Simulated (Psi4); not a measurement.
# A workflow on C2H4NOSi (SMILES C[SiH]N=C=O), part 2 of 2

Psi4 1.11.

## 5. The singlet anion: a single-point energy at MP2/def2-SVPD (density fitting, density fitting for correlation) (run 4)

The input, c2h4nosi.xyz:

```xyz
9
C2H4NOSi
C     -0.229491     0.955484     1.259134
Si    -0.016246     0.734684    -0.594494
N      0.150953    -0.973052    -0.936144
C     -0.032175    -2.038809    -1.485733
O     -0.180867    -3.097753    -1.990620
H      0.633079     0.527094     1.793388
H     -1.138918     0.453669     1.618340
H     -0.300060     2.022717     1.515500
H      1.210053     1.406906    -1.096171
```

The input, job.py:

```python
import psi4

psi4.set_memory('1600 MB')
psi4.set_num_threads(1)
psi4.core.set_output_file('psi4.out', False)

with open('c2h4nosi.xyz') as f:
    atoms = ''.join(f.readlines()[2:])
geom = psi4.geometry('-1 1\n' + atoms + 'symmetry c1')

psi4.set_options({
    'basis': 'def2-SVPD',
    'reference': 'rhf',
    'num_frozen_docc': 9,
})

E, wfn = psi4.energy('mp2', return_wfn=True)
print(f'mp2 energy: {E:.10f} Eh')
for k, v in sorted(psi4.core.scalar_variables().items()):
    print(f'{k:45s} {v:18.10f}')
```

Launch:

```console
$ python job.py
```

psi4.out:

```text
[...]
  Running in c1 symmetry.
[...]
  Nuclear repulsion =  188.350501942150942
[...]
  Multiplicity = 1
[...]
  Nalpha       = 23
  Nbeta        = 23
[...]
    Number of basis functions: 139
[...]
   @DF-RHF iter   1:  -495.90386695950787   -9.89096e-01   4.13323e-03 ADIIS/DIIS
[...]
   @DF-RHF iter  14:  -496.07823950999284   -2.70575e-11   7.34099e-09 DIIS
[...]
    Orbital Energies [Eh]
    ---------------------
    Doubly Occupied:
       1A    -68.542828     2A    -20.440165     3A    -15.408670
       4A    -11.234146     5A    -11.050900     6A     -5.907679
       7A     -4.018681     8A     -4.017182     9A     -4.016195
      10A     -1.272884    11A     -1.046737    12A     -0.767737
      13A     -0.614941    14A     -0.553101    15A     -0.477614
      16A     -0.476278    17A     -0.403939    18A     -0.391499
      19A     -0.368754    20A     -0.306197    21A     -0.290276
      22A     -0.246239    23A     -0.031319
[...]
  @DF-RHF Final Energy:  -496.07823950999284
   => Energetics <=
    Nuclear Repulsion Energy =            188.3505019421509417
    One-Electron Energy =               -1065.0895552206584398
    Two-Electron Energy =                 380.6608137685146858
    Total Energy =                       -496.0782395099928408
[...]
 Multipole Moments:
 ------------------------------------------------------------------------------------
     Multipole            Electronic (a.u.)      Nuclear  (a.u.)        Total (a.u.)
 ------------------------------------------------------------------------------------
 L = 1.  Multiply by 2.5417464519 to convert [e a0] to [Debye]
 Dipole X            :          0.0238080            0.5512459            0.5750539
 Dipole Y            :         -7.5284239            6.3838898           -1.1445341
 Dipole Z            :         -5.3976159            6.2234918            0.8258758
 Magnitude           :                                                    1.5240460
[...]
```

Standard output:

```text
mp2 energy: -496.8282844143 Eh
CURRENT CORRELATION ENERGY                         -0.7500449043
CURRENT ENERGY                                   -496.8282844143
CURRENT REFERENCE ENERGY                         -496.0782395100
CUSTOM SCS-MP2 CORRELATION ENERGY                  -0.7325002289
CUSTOM SCS-MP2 TOTAL ENERGY                      -496.8107397388
DD SOLVATION ENERGY                                 0.0000000000
HF KINETIC ENERGY                                 494.9242751854
HF POTENTIAL ENERGY                              -991.0025146954
HF TOTAL ENERGY                                  -496.0782395100
HF VIRIAL RATIO                                     2.0023315977
MP2 CORRELATION ENERGY                             -0.7500449043
MP2 DOUBLES ENERGY                                 -0.7500449043
MP2 OPPOSITE-SPIN CORRELATION ENERGY               -0.5567137624
MP2 SAME-SPIN CORRELATION ENERGY                   -0.1933311419
MP2 SINGLES ENERGY                                 -0.0000000000
MP2 TOTAL ENERGY                                 -496.8282844143
NUCLEAR REPULSION ENERGY                          188.3505019422
ONE-ELECTRON ENERGY                             -1065.0895552207
PCM POLARIZATION ENERGY                             0.0000000000
PE ENERGY                                           0.0000000000
SCF ITERATION ENERGY                             -496.0782395100
SCF ITERATIONS                                     14.0000000000
SCF TOTAL ENERGY                                 -496.0782395100
SCS-MP2 CORRELATION ENERGY                         -0.7325002289
SCS-MP2 TOTAL ENERGY                             -496.8107397388
TWO-ELECTRON ENERGY                               380.6608137685
```

Run time: 3.3 s. Hardware: 1 thread of Intel Xeon Platinum 8375C at 2.90GHz (Ice Lake), shared host; peak memory 0.27 GiB.

## 6. The singlet anion: a structure relaxation at MP2/def2-SVPD (density fitting, density fitting for correlation) (run 5)

The input, input.dat:

```
memory 1600 mb

molecule mol {
  -1 1
  C     -0.43367514     1.80560308     2.37941841
  Si    -0.03070049     1.38835155    -1.12343084
  N      0.28525983    -1.83880179    -1.76905577
  C     -0.06080194    -3.85279063    -2.80762846
  O     -0.34178909    -5.85390477    -3.76172662
  H      1.19634593     0.99606330     3.38901216
  H     -2.15224310     0.85731016     3.05821938
  H     -0.56703122     3.82238116     2.86387994
  H      2.28666877     2.65866702    -2.07146298
  units au
  symmetry c1
}

set globals {
  basis def2-SVPD
  geom_maxiter 50
  num_frozen_docc 9
}

opt("mp2")
```

Launch:

```console
$ psi4 -i input.dat -o output.dat -n 1
```

output.dat:

```text
[...]
  Running in c1 symmetry.
[...]
  Nuclear repulsion =  188.350502014346318
[...]
  Multiplicity = 1
[...]
  Nalpha       = 23
  Nbeta        = 23
[...]
    Number of basis functions: 139
[...]
   @DF-RHF iter   1:  -495.90386703940226   -9.89098e-01   4.13323e-03 DIIS/ADIIS
[...]
   @DF-RHF iter  13:  -496.10437562422339    1.19371e-12   3.36816e-11 DIIS
[...]
    Orbital Energies [Eh]
    ---------------------
    Doubly Occupied:
       1A    -68.563944     2A    -20.421870     3A    -15.402153
       4A    -11.218874     5A    -11.047983     6A     -5.924777
       7A     -4.034336     8A     -4.033232     9A     -4.031951
      10A     -1.237713    11A     -1.036255    12A     -0.755688
      13A     -0.585512    14A     -0.529700    15A     -0.454671
      16A     -0.454204    17A     -0.394434    18A     -0.384015
      19A     -0.353451    20A     -0.285542    21A     -0.273662
      22A     -0.225132    23A     -0.093688
[...]
  @DF-RHF Final Energy:  -496.10437562422339
   => Energetics <=
    Nuclear Repulsion Energy =            184.1592603248244870
    One-Electron Energy =               -1057.0416987092471572
    Two-Electron Energy =                 376.7780627601993046
    Total Energy =                       -496.1043756242233940
[...]
 Multipole Moments:
 ------------------------------------------------------------------------------------
     Multipole            Electronic (a.u.)      Nuclear  (a.u.)        Total (a.u.)
 ------------------------------------------------------------------------------------
 L = 1.  Multiply by 2.5417464519 to convert [e a0] to [Debye]
 Dipole X            :         -0.6865012            0.9070899            0.2205888
 Dipole Y            :         -6.3684256            5.7847478           -0.5836777
 Dipole Z            :         -5.7294139            6.3451035            0.6156896
 Magnitude           :                                                    0.8765916
[...]
  -Total Gradient:
     Atom            X                  Y                   Z
    ------   -----------------  -----------------  -----------------
       1        0.000016126503     0.000025739839     0.000031917429
       2        0.000071173440    -0.000047446999    -0.000035301057
       3       -0.000230511721     0.000015111026     0.000055931823
       4        0.000244091052     0.000031132133    -0.000114830082
       5       -0.000075764754    -0.000011409590     0.000060348058
       6        0.000001163645    -0.000006609137    -0.000011119699
       7       -0.000007665357     0.000002591249     0.000003201918
       8       -0.000009539139    -0.000007948867     0.000022588933
       9       -0.000009073670    -0.000001159654    -0.000012737323
[...]
    Final optimized geometry and variables:
    Molecular point group: c1
    Full point group: C1
    Geometry (in Bohr), charge = -1, multiplicity = 1:
    C           -0.221901419442     2.691267156898     3.631572489542
    SI          -0.273833470336     2.816314435238    -0.068479167371
    N            0.310790002372    -0.665631673905    -0.537908106770
    C            0.194384216187    -2.810551571926    -1.275662891777
    O            0.111885790362    -4.985908209567    -1.983333992663
    H            1.362871849306     1.567136377163     4.388532965840
    H           -1.994966688381     1.893216687079     4.383693984638
    H           -0.054958083188     4.631705246071     4.387458877738
    H            2.522298322200     3.526681307318    -0.359302874455
    Psi4 run time: 0:01:07.37
[...]
```

Standard output:

```text
Optimizer: Optimization complete!
```

Run time: 68 s. Hardware: 1 thread of Intel Xeon Platinum 8375C at 2.90GHz (Ice Lake), shared host; peak memory 0.38 GiB.

The path in brief:

```csv
step,energy from the first frame kept (eV),largest force (eV/Å)
0,0.0000,4.1779
1,-0.6212,2.0082
2,-0.7451,0.3969
3,-0.7599,0.2711
4,-0.7644,0.1540
5,-0.7654,0.0531
6,-0.7657,0.0245
7,-0.7658,0.0263
8,-0.7659,0.0246
9,-0.7662,0.0240
10,-0.7662,0.0158
11,-0.7663,0.0140
```

After the run. Bond lengths: C1–Si2 1.959 Å, Si2–N3 1.885 Å, N3–C4 1.202 Å, C4–O5 1.211 Å, C1–H6 1.103 Å, C1–H7 1.103 Å, C1–H8 1.106 Å, Si2–H9 1.534 Å. Some angles: C1–Si2–N3 95.5°, Si2–N3–C4 163.3°, N3–C4–O5 178.7°, C1–Si2–H9 95.5°, N3–Si2–H9 93.9°, Si2–C1–H6 113.1°, Si2–C1–H7 111.2°, Si2–C1–H8 109.3°, H6–C1–H7 108.0°, H6–C1–H8 108.0°.

## 7. Results

The summary covers parts 1 to 2.

```
                                                                         quantity                      value
                                   run 1, UMP2/def2-SVPD: total energy at the end              -496.80362 Eh
run 1, UMP2/def2-SVPD: HOMO energy (Hartree–Fock orbitals) (highest over α and β)                   -9.05 eV
 run 1, UMP2/def2-SVPD: LUMO energy (Hartree–Fock orbitals) (lowest over α and β)                    1.10 eV
               run 1, UMP2/def2-SVPD: correlation energy (9 core orbitals frozen)                 -715.0 mEh
                         run 1, UMP2/def2-SVPD: ⟨S²⟩ of the reference determinant                      0.754
                                              singlet cation, run 2: total energy              -496.50770 Eh
                       singlet cation, run 2: HOMO energy (Hartree–Fock orbitals)                  -17.36 eV
                       singlet cation, run 2: LUMO energy (Hartree–Fock orbitals)                   -6.96 eV
                     singlet cation, run 2: HOMO–LUMO gap (Hartree–Fock orbitals)                   10.40 eV
               singlet cation, run 2: correlation energy (9 core orbitals frozen)                 -715.0 mEh
                                               singlet anion, run 4: total energy              -496.82828 Eh
                        singlet anion, run 4: HOMO energy (Hartree–Fock orbitals)                   -0.85 eV
                        singlet anion, run 4: LUMO energy (Hartree–Fock orbitals)                    5.97 eV
      singlet anion, run 4: HOMO–LUMO gap (to an unbound level, set by the basis)                    6.83 eV
                singlet anion, run 4: correlation energy (9 core orbitals frozen)                 -750.0 mEh
                                    singlet anion, run 5: total energy at the end              -496.85644 Eh
                singlet anion, run 5: correlation energy (9 core orbitals frozen)                 -752.1 mEh
                                                            singlet cation, run 3  no result (not converged)
           adiabatic electron affinity (to the singlet anion, no zero-point term)                   1.437 eV
```

In words: The adiabatic electron affinity (to the singlet anion, no zero-point term) is 1.44 eV (33 kcal/mol). The optimisation (run 1, UMP2/def2-SVPD) took 10 steps and changed the energy by -0.051 eV. The optimisation (singlet anion, run 5) took 12 steps and changed the energy by -0.766 eV. 1 of the 5 runs did not end normally.
